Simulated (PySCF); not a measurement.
# C₆H₁₀Cl+: a tour of settings

Which settings matter for C₆H₁₀Cl+ (`C[C+](C)[C@@H]1C[C@@H]1Cl`)?

The runs use PySCF 2.14.0, with density-fitted response routines of our own; the level of theory stands in each step. All values are computed, except where a source is named. Atoms count from 0, in the outputs and in this text.

## 1. The molecule as given

17 atoms, charge 1, multiplicity 1; geometry from: GFN2-xTB.

Bonds of the start (Å): C0–C1 1.45, C1–C2 1.47, C1–C3 1.42, C3–C4 1.53, C4–C5 1.46, C5–Cl6 1.73, C5–C3 1.58, C0–H7 1.11, C0–H8 1.09, C0–H9 1.09, C2–H10 1.09, C2–H11 1.09, C2–H12 1.09, C3–H13 1.08, C4–H14 1.08, C4–H15 1.08, C5–H16 1.08.

## 2. Spin-spin couplings: PBE0/def2-SVP

Job settings and geometry (Å):

```
{"job": {"kind": "j", "xc": "PBE0", "basis": "def2-SVP", "scf": {"aux": "def2-qzvpp-jkfit"}}, "charge": 1, "multiplicity": 1}
C     -0.965676    -1.249599     0.412890
C     -0.724712     0.110718    -0.017028
C     -1.816103     1.087965     0.001716
C      0.565436     0.565313    -0.390031
C      1.667558    -0.335901    -0.953119
C      1.867415     0.155254     0.411330
Cl     1.808653    -0.905737     1.780839
H     -0.388228    -1.397927     1.344062
H     -0.550006    -1.994310    -0.266171
H     -2.014516    -1.458939     0.598972
H     -2.780767     0.634307     0.207917
H     -1.864122     1.639788    -0.939044
H     -1.616524     1.847465     0.763415
H      0.604925     1.597906    -0.719410
H      2.254237     0.091608    -1.753463
H      1.430761    -1.380263    -1.088794
H      2.514674     1.004380     0.596008
```

Level: PBE0/def2-SVP indirect spin-spin coupling, non-relativistic, gas phase.

The run is started by

```bash
OMP_NUM_THREADS=1 python probes_run.py task.json out
```

One launch serves the whole session: the jobs run in the order shown.

Log:

```text
final grid: 132720 points
cycle   1  E = -693.7516047146  dE =  1.168e+00  |g| = 3.960e-01  |ddm| = 4.211e+00
cycle   2  E = -693.7265141273  dE =  2.509e-02  |g| = 5.143e-01  |ddm| = 1.262e+00
cycle   3  E = -693.7924209196  dE = -6.591e-02  |g| = 5.325e-02  |ddm| = 6.939e-01
cycle   4  E = -693.7930664848  dE = -6.456e-04  |g| = 2.265e-02  |ddm| = 9.685e-02
cycle   5  E = -693.7932047134  dE = -1.382e-04  |g| = 3.946e-03  |ddm| = 3.397e-02
cycle   6  E = -693.7932086211  dE = -3.908e-06  |g| = 1.251e-03  |ddm| = 7.727e-03
cycle   7  E = -693.7932089858  dE = -3.647e-07  |g| = 4.528e-04  |ddm| = 1.731e-03
cycle   8  E = -693.7932090342  dE = -4.839e-08  |g| = 1.241e-04  |ddm| = 6.240e-04
cycle   9  E = -693.7932090378  dE = -3.646e-09  |g| = 5.910e-05  |ddm| = 2.013e-04
cycle  10  E = -693.7932090388  dE = -9.729e-10  |g| = 8.756e-06  |ddm| = 8.098e-05
converged SCF energy = -693.7932090388

Indirect spin-spin couplings (Hz)
  i      j    bonds     total        FC       PSO       DSO        SD
  0 C    1 C    1    101.101   105.568    -4.701     0.235         -
  0 C    2 C    2      3.750     4.174    -0.407    -0.017         -
  0 C    3 C    2     -1.101    -0.680    -0.430     0.008         -
  0 C    4 C    3      1.572     1.551     0.003     0.018         -
  0 C    5 C    3      0.629     0.572     0.038     0.019         -
  0 C    7 H    1    147.231   145.483     0.796     0.953         -
  0 C    8 H    1    170.767   169.174     0.759     0.833         -
  0 C    9 H    1    189.361   188.059     0.547     0.755         -
  0 C   10 H    3      5.547     5.658    -0.205     0.094         -
  0 C   11 H    3      4.305     4.485     0.186    -0.366         -
  0 C   12 H    3      0.859     1.004     0.134    -0.279         -
  0 C   13 H    3      5.664     5.911     0.210    -0.456         -
  0 C   14 H    4     -0.722    -0.639     0.220    -0.304         -
  0 C   16 H    4     -0.649    -0.520     0.216    -0.345         -
  1 C    2 C    1     98.608   102.206    -3.817     0.219         -
  1 C    3 C    1    134.374   140.480    -6.393     0.287         -
  1 C    4 C    2     -2.486    -1.817    -0.676     0.008         -
  1 C    5 C    2     -2.237    -1.759    -0.516     0.038         -
  1 C    7 H    2     -2.143    -2.278     0.026     0.108         -
  1 C    8 H    2     -5.211    -4.636    -0.492    -0.083         -
  1 C    9 H    2     -6.882    -5.662    -1.083    -0.138         -
  1 C   10 H    2     -6.748    -5.695    -0.915    -0.138         -
  1 C   11 H    2     -5.967    -5.546    -0.326    -0.096         -
  1 C   12 H    2     -6.141    -6.019    -0.065    -0.057         -
  1 C   13 H    2     -4.990    -3.498    -1.379    -0.113         -
  1 C   14 H    3      5.551     5.776     0.109    -0.334         -
  1 C   15 H    3      5.617     5.925    -0.416     0.108         -
  1 C   16 H    3      3.669     3.774     0.182    -0.286         -
  2 C    3 C    2      6.820     7.118    -0.312     0.015         -
  2 C    4 C    3      1.586     1.694    -0.049    -0.060         -
  2 C    5 C    3      0.296     0.352    -0.021    -0.035         -
  2 C    7 H    3      0.392     0.495     0.127    -0.230         -
  2 C    8 H    3      3.614     3.799     0.184    -0.369         -
  2 C    9 H    3      6.419     6.525    -0.184     0.078         -
  2 C   10 H    1    186.832   185.571     0.588     0.673         -
  2 C   11 H    1    167.603   166.122     0.787     0.694         -
  2 C   12 H    1    160.850   159.271     0.869     0.709         -
  2 C   13 H    3      5.255     5.281    -0.171     0.145         -
  2 C   14 H    4     -0.845    -0.764     0.163    -0.244         -
  2 C   15 H    4     -0.473    -0.376     0.134    -0.231         -
  2 C   16 H    4     -0.720    -0.670     0.135    -0.185         -
  3 C    4 C    1     34.527    34.735    -0.460     0.252         -
  3 C    5 C    1     11.850    12.022    -0.456     0.284         -
  3 C    7 H    3      0.362     0.385    -0.106     0.083         -
  3 C    8 H    3      2.867     2.945    -0.138     0.061         -
  3 C    9 H    3      7.191     7.394     0.202    -0.404         -
  3 C   10 H    3     12.306    12.482     0.219    -0.394         -
  3 C   11 H    3      3.567     3.654    -0.203     0.117         -
  3 C   12 H    3      1.822     1.897    -0.144     0.068         -
  3 C   13 H    1    229.115   227.827     0.149     1.139         -
  3 C   14 H    2     -6.138    -6.223     0.222    -0.137         -
  3 C   15 H    2     -5.638    -5.712     0.194    -0.120         -
  3 C   16 H    2     -4.390    -4.533     0.147    -0.004         -
  4 C    5 C    1     67.752    70.901    -3.402     0.253         -
  4 C    7 H    4      2.340     2.340    -0.004     0.004         -
  4 C    8 H    4      1.115     1.006    -0.184     0.293         -
  4 C   10 H    4      0.950     1.050     0.187    -0.287         -
  4 C   12 H    4      0.809     0.891     0.175    -0.258         -
  4 C   13 H    2     -2.626    -2.770     0.315    -0.170         -
  4 C   14 H    1    229.034   228.191    -0.018     0.861         -
  4 C   15 H    1    215.046   214.116    -0.031     0.961         -
  4 C   16 H    2     -0.229     0.101    -0.052    -0.278         -
  5 C    7 H    4      4.273     4.115    -0.058     0.216         -
  5 C    8 H    4      1.794     1.766     0.001     0.027         -
  5 C    9 H    4      0.450     0.549     0.198    -0.297         -
  5 C   10 H    4     -0.347    -0.272     0.180    -0.255         -
  5 C   11 H    4      2.026     2.086     0.121    -0.182         -
  5 C   12 H    4      2.014     1.990     0.023     0.001         -
  5 C   13 H    2     -2.049    -2.332     0.277     0.006         -
  5 C   14 H    2     -1.687    -1.356    -0.117    -0.213         -
  5 C   15 H    2     -8.943    -8.545    -0.253    -0.146         -
  5 C   16 H    1    268.480   267.878    -0.535     1.137         -
  7 H    8 H    2    -21.941   -22.141     1.490    -1.290         -
  7 H    9 H    2    -14.888   -14.670     1.827    -2.044         -
  7 H   10 H    4      0.173     0.303     0.615    -0.745         -
  7 H   11 H    4     -0.302     0.191     1.226    -1.719         -
  7 H   12 H    4     10.161    10.263     0.332    -0.433         -
  7 H   13 H    4     -1.338    -0.824     1.031    -1.545         -
  7 H   14 H    5      1.405     1.847     0.962    -1.403         -
  7 H   15 H    5      0.211    -0.124    -0.347     0.683         -
  7 H   16 H    5      0.475     1.095     0.621    -1.242         -
  8 H    9 H    2    -10.224    -9.776     2.009    -2.458         -
  8 H   10 H    4     -0.632    -0.310     0.790    -1.112         -
  8 H   11 H    4      6.935     7.322     0.797    -1.184         -
  8 H   12 H    4     -2.044    -1.481     1.258    -1.821         -
  8 H   13 H    4     -1.262    -0.727     1.073    -1.607         -
  8 H   14 H    5      1.696     1.899     0.521    -0.723         -
  8 H   15 H    5      0.755    -0.322    -2.098     3.175         -
  8 H   16 H    5      1.269     1.767     0.979    -1.477         -
  9 H   10 H    4      0.356    -0.262    -1.429     2.047         -
  9 H   11 H    4     -0.834    -0.484     0.823    -1.173         -
  9 H   12 H    4      0.386     0.650     0.665    -0.930         -
  9 H   13 H    4      0.493     1.060     1.172    -1.740         -
  9 H   14 H    5     -0.500    -0.067     0.999    -1.433         -
  9 H   15 H    5     -0.294    -0.119     0.597    -0.772         -
  9 H   16 H    5     -0.808    -0.276     1.006    -1.538         -
 10 H   11 H    2    -11.447   -10.862     2.087    -2.672         -
 10 H   12 H    2    -14.612   -14.092     2.039    -2.558         -
 10 H   14 H    5     -0.348     0.006     0.811    -1.164         -
 10 H   15 H    5     -0.379    -0.131     0.611    -0.859         -
 10 H   16 H    5     -0.272     0.076     0.798    -1.147         -
 11 H   12 H    2    -23.429   -23.103     1.889    -2.215         -
 11 H   14 H    5      1.272     1.382     0.283    -0.394         -
 11 H   16 H    5      0.578     0.720     0.530    -0.671         -
 12 H   13 H    4     -0.304    -0.581    -0.515     0.792         -
 12 H   14 H    5      1.405     1.668     0.709    -0.972         -
 12 H   16 H    5      1.809     1.804     0.087    -0.081         -
 13 H   14 H    3      6.585     6.388     0.074     0.123         -
 13 H   15 H    3      4.204     4.916     1.803    -2.515         -
 13 H   16 H    3      5.789     5.322    -0.202     0.669         -
 14 H   15 H    2    -10.114    -9.516     2.093    -2.691         -
 14 H   16 H    3      3.859     3.776     0.331    -0.248         -
 15 H   16 H    3      4.575     5.460     1.805    -2.689         -
```

It took 48 s on 1 thread of Arm Neoverse N1, shared host; peak memory 0.75 GiB.

This basis has no tight s functions, so the Fermi-contact terms are rough.

Couplings of 1 Hz or more, nine at most for each number of bonds, with means over like pairs (isotopes 13C, 1H):

| pair | bonds | J (Hz) | Fermi contact (Hz) | dihedral (°) |
| --- | --- | --- | --- | --- |
| C5–H16 | 1 | 268.5 | 267.9 | – |
| C3–H13 | 1 | 229.1 | 227.8 | – |
| C4–H14 | 1 | 229.0 | 228.2 | – |
| C4–H15 | 1 | 215.0 | 214.1 | – |
| C0–H7 | 1 | 170.4 | 168.9 | – |
| C1–C3 | 1 | 134.4 | 140.5 | – |
| C0–C1 | 1 | 99.9 | 103.9 | – |
| C4–C5 | 1 | 67.8 | 70.9 | – |
| C3–C4 | 1 | 34.5 | 34.7 | – |
| H7–H8 | 2 | -16.1 | -15.8 | – |
| H14–H15 | 2 | -10.1 | -9.5 | – |
| C5–H15 | 2 | -8.9 | -8.5 | – |
| C3–H14 | 2 | -6.1 | -6.2 | – |
| C3–H15 | 2 | -5.6 | -5.7 | – |
| C1–H7 | 2 | -5.5 | -5.0 | – |
| C1–H13 | 2 | -5.0 | -3.5 | – |
| C3–H16 | 2 | -4.4 | -4.5 | – |
| C0–C2 | 2 | 3.8 | 4.2 | – |
| H13–H14 | 3 | 6.6 | 6.4 | -11 |
| H13–H16 | 3 | 5.8 | 5.3 | 7 |
| C1–H15 | 3 | 5.6 | 5.9 | 1 |
| C1–H14 | 3 | 5.6 | 5.8 | 140 |
| C0–H13 | 3 | 5.5 | 5.6 | – |
| C3–H7 | 3 | 4.7 | 4.8 | – |
| H15–H16 | 3 | 4.6 | 5.5 | 152 |
| H13–H15 | 3 | 4.2 | 4.9 | -150 |
| H14–H16 | 3 | 3.9 | 3.8 | 6 |
| C5–H7 | 4 | 1.7 | 1.7 | – |
| H7–H10 | 4 | 1.6 | 1.8 | – |

The spin-dipole term was not solved, so all couplings lack that part.

The response was solved for the nuclei of C, H alone, so couplings that need other nuclei can be missing.

Quadrupole couplings from the field gradients of the same density:

| atom | isotope | eQq/h (MHz) | η |
| --- | --- | --- | --- |
| Cl6 | 35Cl | -70.8 | 0.21 |

(Part 1 of 2 ends here.)
